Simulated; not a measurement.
# CdHClO: one candidate structure, part 3 of 3

Where does CdHClO go from the start given, CaGaSiH type (P3m1, No. 156)?

DFT r2SCAN, scalar-relativistic, plane waves, PAW.

**4. Relaxing cell and atoms**

input.yaml

```yaml
crystal:
  lattice:
    - [3.6678008231, 0.0, 0.0]
    - [-1.8339004116, 3.1764086889, 0.0]
    - [0.0, 0.0, 5.1992846262]
  atoms:
    - { symbol: Cd, position: [0.3333333333, 0.6666666667, 0.0232495333] }
    - { symbol: H, position: [0.0, 0.0, 0.678349193] }
    - { symbol: Cl, position: [0.6666666667, 0.3333333333, 0.3494814219] }
    - { symbol: O, position: [0.0, 0.0, 0.8644198518] }
basis:
  ecutwfc: 500
kpoints:
  mp_grid: { grid: [6, 6, 6] }
hamiltonian:
  xc: r2scan
scf:
  occupations: { method: gaussian, width: 0.02 }
output:
  forces: true
  stress: true
  eigenvalues: true
relax:
  adjacent_minimum: "off"
  f_tol: 0.01
  max_steps: 80
  cell: { stress_tol: 0.05 }
```

The run is started by

```
$ dft run input.yaml --threads 1 --pin off --max-ram 2560MiB --backend cpu --events-out ev --progress --plain --runs-dir out
```

Log:

```text
Warning: RAYON_NUM_THREADS=1 ignored (pool sized by the plan → 1); use --threads N
Engine: dft, aarch64-unknown-linux-gnu
Pseudopotentials: kind: paw
Pseudopotential: Cd, paw, valence charge 20, recommended cutoff 500 eV (meta_gga), Cd.paw
Pseudopotential: H, paw, valence charge 1, recommended cutoff 500 eV (meta_gga), H.paw
Pseudopotential: Cl, paw, valence charge 7, recommended cutoff 500 eV (meta_gga), Cl.paw
Pseudopotential: O, paw, valence charge 6, recommended cutoff 500 eV (meta_gga), O.paw
Functional definition: r2SCAN
  parameter k0 = 0.174
  parameter k1 = 0.065
  parameter a1 = 4.9479
  exchange = r2scan_x(k0 = k0, k1 = k1, a1 = a1)
  correlation = r2scan_c
Crystal: 4 atoms, lattice volume = 60.574 Å³
Basis set: ecut = 500 eV, 1543 PW (Γ), exchange–correlation on 108×108×160 points (64 copies of the dense FFT grid, shifted against one another)
Bands: 21, of which v1, the nominal top of the filled ones, is band 17 counted from 1 (16 counted from 0)
Symmetry: 6 space group operations
Space group: P3m1 (ITA 156), of the structure as read, at distance tolerance 3.9e-5 Å
k-points: 34 of 216 (time reversal used)
Non-local potential: Cd, projectors of the file, l = 0: 3, l = 1: 2, l = 2: 2, l = 3: 1
Non-local potential: H, projectors of the file, l = 0: 2, l = 1: 1
Non-local potential: Cl, projectors of the file, l = 0: 2, l = 1: 2, l = 2: 2
Non-local potential: O, projectors of the file, l = 0: 2, l = 1: 2, l = 2: 1
PAW form: soft (Blöchl's): semilocal exchange-correlation on the pseudo side does not see the compensation charge
PAW frozen core: Cd, regenerated for the run's functional (the file was generated under x = pbe(κ = 0.804, μ = 0.2195149727645171), c = pbe(β = 0.06672455060314922))
PAW frozen core: Cl, regenerated for the run's functional (the file was generated under x = pbe(κ = 0.804, μ = 0.2195149727645171), c = pbe(β = 0.06672455060314922))
PAW frozen core: O, regenerated for the run's functional (the file was generated under x = pbe(κ = 0.804, μ = 0.2195149727645171), c = pbe(β = 0.06672455060314922))
PAW one-centre angular grid: Cd, 590 points (default); XC on 160 Gauss nodes
PAW one-centre angular grid: H, 302 points (default); XC on 160 Gauss nodes
PAW one-centre angular grid: Cl, 302 points (default); XC on 160 Gauss nodes
PAW one-centre angular grid: O, 302 points (default); XC on 160 Gauss nodes
Initial density: superposition of atomic densities (neutral atoms: chi_scale 0, normalization atom), corrected by the library's trained network
Initial wavefunctions: pseudopotential atomic-orbital guess
Functional: x = r2scan, c = r2scan; τ floored in thin density (d = 2e-4 eV/Å³)
SCF iter   1: F=—  HF=-9938.760425 eV  |F-HF|=—  |Δ(HF+E_count)|=         —  Δρ=7.43e-3  dr2=2.25e-2  dr2_τ=1.16e-1  ethr=1.77e-3  ⟨swp⟩=5.2  Hψ=3306  notcnv=0
preconditioner: auto → Resta (q_TF=auto, 2.478 Å⁻¹)  ε∞=3.9  [insulator: Δε(μ)=3.048 eV  Ē_g=14.354 eV  σ=0.020 eV  W_gap=1.00  n_scr=22 (ndim 8)  ℏωp=24.3 eV  f_vac=0.080  D(μ)=0.00/eV (n_scr^D=0)  ε∞_Penn≈3.9]
SCF iter   2: F=—  HF=-9938.751458 eV  |F-HF|=—  |Δ(HF+E_count)|=   8.97e-3  Δρ=4.16e-3  dr2=4.60e-3  dr2_τ=1.04e-3  ethr=6.62e-5  ⟨swp⟩=3.0  Hψ=1678  notcnv=0
SCF iter   3: F=—  HF=-9938.751379 eV  |F-HF|=—  |Δ(HF+E_count)|=   7.87e-5  Δρ=1.39e-3  dr2=9.30e-4  dr2_τ=1.49e-4  ethr=1.35e-5  ⟨swp⟩=2.0  Hψ=850  notcnv=0
SCF iter   4: F=—  HF=-9938.751431 eV  |F-HF|=—  |Δ(HF+E_count)|=   5.25e-5  Δρ=2.47e-4  dr2=2.72e-5  dr2_τ=3.91e-6  ethr=2.74e-6  ⟨swp⟩=2.0  Hψ=1217  notcnv=0
SCF iter   5: F=—  HF=-9938.751452 eV  |F-HF|=—  |Δ(HF+E_count)|=   2.09e-5  Δρ=7.10e-5  dr2=3.33e-6  dr2_τ=2.08e-7  ethr=8.01e-8  ⟨swp⟩=2.0  Hψ=1064  notcnv=0
SCF iter   6: F=—  HF=-9938.751454 eV  |F-HF|=—  |Δ(HF+E_count)|=   1.24e-6  Δρ=1.47e-5  dr2=1.29e-7  dr2_τ=7.69e-9  ethr=9.79e-9  ⟨swp⟩=2.0  Hψ=1102  notcnv=0
SCF iter   7: F=-9938.751454 eV  HF=-9938.751454 eV  |F-HF|=2.12e-9  |Δ(HF+E_count)|=   4.60e-8  Δρ=4.74e-6  dr2=1.33e-8  dr2_τ=8.29e-10  ethr=2.94e-10  ⟨swp⟩=5.7  Hψ=3063  notcnv=0
SCF 1 converged in 7 iterations: F = -9938.751454 eV  dr2 = 1.33e-8
relax step   1: F+E_penalty+E_count = -9938.75145362 eV  Δ(F+E_penalty+E_count) = +0.000e0 eV  max|allowed force component| = 3.567e-2 eV/Å  Δτ_max = 0.0000 Å  P = +0.042 GPa  Ω = 60.574 Å³  (7 SCF iters, dr2 threshold 1.00e-7 eV, accepted)
Crystal: 4 atoms, lattice volume = 60.777 Å³
Initial density: handed on by an earlier stage of this run
Initial wavefunctions: those handed on with the density
iter 1 solved again at ethr=6.73e-7 eV; its pass at ethr=3.10e-3 eV (dr2=2.29e-4 eV) is discarded
SCF iter   1: F=—  HF=-9938.750360 eV  |F-HF|=—  |Δ(HF+E_count)|=         —  Δρ=8.60e-4  dr2=1.92e-4  dr2_τ=3.35e-3  ethr=6.73e-7  ⟨swp⟩=2.1  Hψ=4009  notcnv=0
preconditioner: auto → Resta (q_TF=auto, 2.477 Å⁻¹)  ε∞=3.9  [insulator: Δε(μ)=3.052 eV  Ē_g=14.306 eV  σ=0.020 eV  W_gap=1.00  n_scr=22 (ndim 8)  ℏωp=24.3 eV  f_vac=0.087  D(μ)=0.00/eV (n_scr^D=0)  ε∞_Penn≈3.9]
SCF iter   2: F=—  HF=-9938.751459 eV  |F-HF|=—  |Δ(HF+E_count)|=   1.10e-3  Δρ=4.44e-4  dr2=4.03e-5  dr2_τ=6.24e-6  ethr=5.64e-7  ⟨swp⟩=2.0  Hψ=1428  notcnv=0
SCF iter   3: F=—  HF=-9938.751471 eV  |F-HF|=—  |Δ(HF+E_count)|=   1.29e-5  Δρ=1.42e-4  dr2=5.55e-6  dr2_τ=1.24e-6  ethr=1.19e-7  ⟨swp⟩=2.2  Hψ=1121  notcnv=0
SCF iter   4: F=—  HF=-9938.751472 eV  |F-HF|=—  |Δ(HF+E_count)|=   1.05e-6  Δρ=4.42e-5  dr2=6.22e-7  dr2_τ=9.10e-8  ethr=1.63e-8  ⟨swp⟩=2.0  Hψ=1142  notcnv=0
SCF iter   5: F=—  HF=-9938.751473 eV  |F-HF|=—  |Δ(HF+E_count)|=   3.82e-7  Δρ=1.40e-5  dr2=8.68e-8  dr2_τ=1.55e-8  ethr=1.83e-9  ⟨swp⟩=2.0  Hψ=1156  notcnv=0
SCF iter   6: F=-9938.751473 eV  HF=-9938.751473 eV  |F-HF|=4.93e-9  |Δ(HF+E_count)|=   2.71e-8  Δρ=4.55e-6  dr2=1.09e-8  dr2_τ=6.61e-10  ethr=2.34e-10  ⟨swp⟩=4.2  Hψ=2508  notcnv=0
SCF 2 converged in 6 iterations: F = -9938.751473 eV  dr2 = 1.09e-8
relax step   2: F+E_penalty+E_count = -9938.75147286 eV  Δ(F+E_penalty+E_count) = -1.924e-5 eV  max|allowed force component| = 2.712e-2 eV/Å  Δτ_max = 0.0119 Å  P = +0.065 GPa  Ω = 60.777 Å³  energy of the carried Pulay correction = -9.564e-5 eV  (6 SCF iters, dr2 threshold 7.95e-8 eV, accepted)
Crystal: 4 atoms, lattice volume = 60.791 Å³
iter 1 solved again at ethr=3.00e-7 eV; its pass at ethr=3.10e-3 eV (dr2=1.02e-4 eV) is discarded
SCF iter   1: F=—  HF=-9938.751235 eV  |F-HF|=—  |Δ(HF+E_count)|=         —  Δρ=6.18e-4  dr2=1.04e-4  dr2_τ=1.20e-3  ethr=3.00e-7  ⟨swp⟩=2.5  Hψ=3682  notcnv=0
preconditioner: auto → Resta (q_TF=auto, 2.476 Å⁻¹)  ε∞=3.9  [insulator: Δε(μ)=3.047 eV  Ē_g=14.308 eV  σ=0.020 eV  W_gap=1.00  n_scr=22 (ndim 8)  ℏωp=24.3 eV  f_vac=0.085  D(μ)=0.00/eV (n_scr^D=0)  ε∞_Penn≈3.9]
SCF iter   2: F=—  HF=-9938.751544 eV  |F-HF|=—  |Δ(HF+E_count)|=   3.08e-4  Δρ=2.97e-4  dr2=1.78e-5  dr2_τ=3.15e-6  ethr=3.00e-7  ⟨swp⟩=2.0  Hψ=1426  notcnv=0
SCF iter   3: F=—  HF=-9938.751551 eV  |F-HF|=—  |Δ(HF+E_count)|=   7.00e-6  Δρ=9.57e-5  dr2=2.58e-6  dr2_τ=5.14e-7  ethr=5.22e-8  ⟨swp⟩=2.3  Hψ=1244  notcnv=0
SCF iter   4: F=—  HF=-9938.751551 eV  |F-HF|=—  |Δ(HF+E_count)|=   2.80e-7  Δρ=3.44e-5  dr2=4.21e-7  dr2_τ=5.68e-8  ethr=7.60e-9  ⟨swp⟩=2.0  Hψ=1155  notcnv=0
SCF iter   5: F=—  HF=-9938.751551 eV  |F-HF|=—  |Δ(HF+E_count)|=   1.24e-7  Δρ=6.59e-6  dr2=4.94e-8  dr2_τ=2.86e-9  ethr=1.24e-9  ⟨swp⟩=2.1  Hψ=1030  notcnv=0
SCF iter   6: F=-9938.751551 eV  HF=-9938.751551 eV  |F-HF|=1.09e-11  |Δ(HF+E_count)|=   1.03e-8  Δρ=3.18e-6  dr2=7.12e-9  dr2_τ=2.02e-10  ethr=1.35e-10  ⟨swp⟩=4.1  Hψ=2377  notcnv=0
SCF 3 converged in 6 iterations: F = -9938.751551 eV  dr2 = 7.12e-9
relax step   3: F+E_penalty+E_count = -9938.75155102 eV  Δ(F+E_penalty+E_count) = -7.816e-5 eV  max|allowed force component| = 2.513e-3 eV/Å  Δτ_max = 0.0037 Å  P = -0.063 GPa  Ω = 60.791 Å³  energy of the carried Pulay correction = -1.025e-4 eV  (6 SCF iters, dr2 threshold 4.60e-8 eV, accepted)
Crystal: 4 atoms, lattice volume = 60.764 Å³
iter 1 solved again at ethr=1.24e-8 eV; its pass at ethr=3.10e-3 eV (dr2=4.20e-6 eV) is discarded
SCF iter   1: F=—  HF=-9938.751565 eV  |F-HF|=—  |Δ(HF+E_count)|=         —  Δρ=8.54e-5  dr2=3.10e-6  dr2_τ=3.51e-5  ethr=1.24e-8  ⟨swp⟩=3.0  Hψ=4169  notcnv=0
preconditioner: auto → Resta (q_TF=auto, 2.477 Å⁻¹)  ε∞=3.9  [insulator: Δε(μ)=3.049 eV  Ē_g=14.313 eV  σ=0.020 eV  W_gap=1.00  n_scr=22 (ndim 8)  ℏωp=24.3 eV  f_vac=0.085  D(μ)=0.00/eV (n_scr^D=0)  ε∞_Penn≈3.9]
SCF iter   2: F=—  HF=-9938.751591 eV  |F-HF|=—  |Δ(HF+E_count)|=   2.52e-5  Δρ=4.63e-5  dr2=9.05e-7  dr2_τ=7.91e-8  ethr=9.12e-9  ⟨swp⟩=2.0  Hψ=1292  notcnv=0
SCF iter   3: F=—  HF=-9938.751591 eV  |F-HF|=—  |Δ(HF+E_count)|=   7.32e-8  Δρ=2.48e-5  dr2=2.97e-7  dr2_τ=4.65e-8  ethr=2.66e-9  ⟨swp⟩=2.0  Hψ=1156  notcnv=0
SCF iter   4: F=—  HF=-9938.751591 eV  |F-HF|=—  |Δ(HF+E_count)|=   3.94e-8  Δρ=6.90e-6  dr2=2.77e-8  dr2_τ=2.03e-9  ethr=8.73e-10  ⟨swp⟩=2.0  Hψ=1151  notcnv=0
SCF iter   5: F=-9938.751591 eV  HF=-9938.751591 eV  |F-HF|=6.04e-10  |Δ(HF+E_count)|=   1.02e-8  Δρ=2.00e-6  dr2=2.72e-9  dr2_τ=2.55e-10  ethr=7.29e-11  ⟨swp⟩=4.0  Hψ=2380  notcnv=0
SCF 4 converged in 5 iterations: F = -9938.751591 eV  dr2 = 2.72e-9
relax step   4: F+E_penalty+E_count = -9938.75159068 eV  Δ(F+E_penalty+E_count) = -3.966e-5 eV  max|allowed force component| = 2.456e-3 eV/Å  Δτ_max = 0.0005 Å  P = -0.014 GPa  Ω = 60.764 Å³  energy of the carried Pulay correction = -8.962e-5 eV  (5 SCF iters, dr2 threshold 2.48e-8 eV, accepted)
Initial wavefunctions: pseudopotential atomic-orbital guess (no wavefunctions were taken with the density)
iter 1 solved again at ethr=1.29e-7 eV; its pass at ethr=3.10e-3 eV (dr2=4.38e-5 eV) is discarded
SCF iter   1: F=—  HF=-9938.751659 eV  |F-HF|=—  |Δ(HF+E_count)|=         —  Δρ=3.01e-5  dr2=1.72e-8  dr2_τ=2.64e-8  ethr=1.29e-7  ⟨swp⟩=3.6  Hψ=5382  notcnv=0
eigensolver tolerance schedule: the retry pair's looser diagonalisation over-reported the residual by 2547.22 of it (diagonalisation noise at 0.12 of the residual, at the tolerance the schedule requests for it); recorded, not acted on — ethr = c·dr2/N_el stays at c = 1.0e-1
preconditioner: auto → Resta (q_TF=auto, 2.477 Å⁻¹)  ε∞=3.9  [insulator: Δε(μ)=3.049 eV  Ē_g=14.312 eV  σ=0.020 eV  W_gap=1.00  n_scr=22 (ndim 8)  ℏωp=24.3 eV  f_vac=0.085  D(μ)=0.00/eV (n_scr^D=0)  ε∞_Penn≈3.9]
SCF iter   2: F=—  HF=-9938.751663 eV  |F-HF|=—  |Δ(HF+E_count)|=   4.15e-6  Δρ=1.53e-5  dr2=5.19e-9  dr2_τ=6.36e-8  ethr=5.05e-11  ⟨swp⟩=3.1  Hψ=1584  notcnv=0
SCF iter   3: F=—  HF=-9938.751663 eV  |F-HF|=—  |Δ(HF+E_count)|=   1.17e-7  Δρ=3.83e-6  dr2=1.10e-9  dr2_τ=3.68e-9  ethr=1.53e-11  ⟨swp⟩=2.0  Hψ=1156  notcnv=0
SCF iter   4: F=—  HF=-9938.751663 eV  |F-HF|=—  |Δ(HF+E_count)|=   6.95e-9  Δρ=3.96e-7  dr2=1.09e-10  dr2_τ=2.58e-11  ethr=3.22e-12  ⟨swp⟩=2.0  Hψ=1156  notcnv=0
SCF iter   5: F=-9938.751663 eV  HF=-9938.751663 eV  |F-HF|=1.09e-11  |Δ(HF+E_count)|=  7.28e-12  Δρ=2.51e-7  dr2=2.57e-11  dr2_τ=1.16e-11  ethr=1.00e-12  ⟨swp⟩=5.0  Hψ=2527  notcnv=0
SCF 5 converged in 5 iterations: F = -9938.751663 eV  dr2 = 2.57e-11
relax step   5: F+E_penalty+E_count = -9938.75166345 eV  Δ(F+E_penalty+E_count) = -7.277e-5 eV  max|allowed force component| = 2.458e-3 eV/Å  Δτ_max = 0.0000 Å  P = -0.014 GPa  Ω = 60.764 Å³  stress off target by 2.56e-2 GPa  SCF on the basis re-selected at this cell (its energy is not comparable with the rows above)  (5 SCF iters)
basis re-selected at this cell: Δ(F+E_penalty+E_count) = -7.277e-5 eV, ΔP = +0.000 GPa vs the last step (what re-selecting the basis moved, of the pressure what is left beyond the Pulay correction that the steps carried, after the strain that the cell walked since its last selection, with what the two solves' SCF thresholds leave and, on support functions, any second-order correction that the steps lacked; it is no measure of the basis error at this ecutwfc). This SCF's stress stands 2.56e-2 GPa from its target on what of the cell is left free (relax.cell.stress_tol is 5.00e-2 GPa) and its largest allowed force component is 2.46e-3 eV/Å (relax.f_tol is 1.00e-2 eV/Å): within both
SCF converged after 5 iterations
Free energy (F): -9938.751663 eV
Harris-Foulkes:  -9938.751663 eV  (|F-HF|=1.09e-11)
Internal energy: -9938.751663 eV  (E = F + TS)
E sigma→0 (E₀):  -9938.751663 eV
Fermi energy:    6.298862 eV
--- Per-component energies (eV) ---
  E_band       = -573.225324
  E_kinetic    = 856.488770
  E_local      = -4810.744998  (includes V_loc(G=0)·N_el)
  E_nonlocal   = 114.881342
  E_hartree    = 2165.121664
  E_xc         = -353.843507
  E_vxc        = -497.388564  (∫ρ·V_xc dr)
  E_paw        = -4935.888661  (= ΣΔE_a)
  E_vpaw       = -598.406392  (= ΣTr[D̂ρ^β])
  E_aug_tail   = 0.000617  (compensation charges beyond the density's cutoff)
  E_vtau       = 31.700530  (kinetic-family band-sum trace: ∫τ·v_τ [+ j·A + Jᵃ·Aᵃ] dr)
  E_ewald      = -2974.033772
  E_core_change = -0.733118  (= ΣΔE_core)
  E_smearing   = -0.000000  (= −TS)
  E_closure    = -0.000000  (closes the sum)
  Σ components = -9938.751663   (vs F -9938.751663, Δ=0.00e0)
--- Forces (eV/Å), atoms counted from 1 ---
  atom   1  Cd    -0.00000000     0.00000000     0.00246361
  atom   2  H     -0.00000000     0.00000000     0.00074246
  atom   3  Cl    -0.00000000     0.00000000    -0.00137837
  atom   4  O      0.00000000    -0.00000000    -0.00180696
  max |Σ_I F_I| component: 2.07e-5 eV/Å
--- Stress (GPa, compression-positive) ---
       -0.025564      -0.000000       0.000000
        0.000000      -0.025564       0.000000
        0.000000       0.000000       0.010147
  P = ⅓ Tr σ = -0.0137 GPa (-0.137 kbar)
--- Band table (eV; the first three rows and the last of 34) ---
  k-point 0: bands = ["-97.8292", "-58.0607", "-57.9951", "-57.9951", "-14.1681", "-9.3222", "-2.3098", "-1.9037", "-1.9037", "-1.2815", "-1.2815", "-0.0433", "3.1917", "4.0325", "4.0325", "4.5530", "4.5530", "7.8232", "12.0151", "15.7383", "16.2905"]
  k-point 1: bands = ["-97.8292", "-58.0607", "-57.9951", "-57.9951", "-14.1639", "-9.3392", "-2.2575", "-1.9025", "-1.9025", "-1.2825", "-1.2825", "0.0001", "2.9266", "3.9884", "3.9884", "4.6038", "4.6038", "8.2291", "11.9783", "15.5770", "16.2618"]
  k-point 2: bands = ["-97.8292", "-58.0607", "-57.9951", "-57.9951", "-14.1555", "-9.3731", "-2.1514", "-1.9001", "-1.9001", "-1.2844", "-1.2844", "0.1123", "2.4285", "3.9168", "3.9168", "4.6889", "4.6889", "9.1287", "11.6985", "15.5269", "16.2199"]
  k-point 33: bands = ["-97.8291", "-58.0603", "-57.9974", "-57.9972", "-14.0395", "-8.9252", "-1.8956", "-1.5445", "-1.4194", "-1.3186", "-1.3113", "0.2493", "1.5945", "1.8885", "2.6098", "3.4779", "4.7744", "11.2971", "12.8481", "14.3212", "15.2513"]
--- Relaxed structure (4 steps of the walk, 4 accepted, 1 SCFs on fresh bases) ---
  F+E_penalty+E_count = -9938.75166345 eV   max|allowed force component| = 2.458e-3 eV/Å   (the final SCF, on the basis selected at the relaxed cell)
  cell:  # Å, volume = 60.7637 Å³
    - [3.6692208787659424, 2.8878713858298383e-11, 3.226086832148584e-19]
    - [-1.834610439407981, 3.177638493093129, 2.9070708804310083e-30]
    - [4.573133732689519e-19, 2.6402999917040254e-19, 5.211540653711141]
  atoms:
    - { symbol: Cd, position: [0.33333333333333326, 0.6666666666666665, 0.024081027638129904] }
    - { symbol: H, position: [3.3575505959399373e-20, 1.6787752979926597e-20, 0.67890346938182] }
    - { symbol: Cl, position: [0.6666666666666667, 0.33333333333333326, 0.3478694897801732] }
    - { symbol: O, position: [1.369981416925001e-20, 6.849907084719677e-21, 0.8646460131998764] }
```

Wall time 40 s (1 thread of Arm Neoverse V2, shared host); peak memory 0.49 GiB.

Relaxation path:

| step | energy from step 1 (eV/cell) | largest force component (eV/Å) | pressure (GPa) | volume (Å³) |
| --- | --- | --- | --- | --- |
| 1 | 0.0000 | 0.0357 | 0.04 | 60.57 |
| 2 | 0.0000 | 0.0271 | 0.07 | 60.78 |
| 3 | -0.0001 | 0.0025 | -0.06 | 60.79 |
| 4 | -0.0001 | 0.0025 | -0.01 | 60.76 |
| 5 | -0.0002 | 0.0025 | -0.01 | 60.76 |

Step 1 is the start. Step 5 repeats the geometry before it on a plane-wave basis chosen anew for that cell, so its energy need not be comparable with the rows above.

|  | before | after | change |
| --- | --- | --- | --- |
| a (Å) | 3.668 | 3.669 | 0.0 % |
| b (Å) | 3.668 | 3.669 | 0.0 % |
| c (Å) | 5.199 | 5.212 | +0.2 % |
| volume (Å³/atom) | 15.14 | 15.19 | +0.3 % |
| shortest distance (Å) | 0.967 | 0.968 | +0.1 % |
| space group (0.01 Å) | P3m1 | P3m1 | same |

The run keeps the 6 symmetry operations of the start, so it could not have lowered the symmetry.

**5. Results**

The summary covers parts 1 to 3. Changes of volume or cell count from the first structure of part 1.

Formation energies count from the elements, computed with the same settings in runs not shown here.

| quantity | value |
| --- | --- |
| cell | a = 3.669 Å, b = 3.669 Å, c = 5.212 Å, α = 90.00°, β = 90.00°, γ = 120.00° |
| space group | P3m1 (No. 156) |
| volume | 15.19 Å³/atom |
| gap on the mesh | 3.05 eV |
| formation energy from the elements | -1.281 eV/atom |

**Reading.** The space group stayed P3m1, and from the first guess the volume went from 15.53 to 15.19 Å³/atom. With -1.28 eV/atom it lies under the elements, which doesn't yet make it stable against other compounds of them.

These are semilocal Kohn-Sham gaps, which aren't the measured quantity. Such gaps usually fall short of the measured ones.
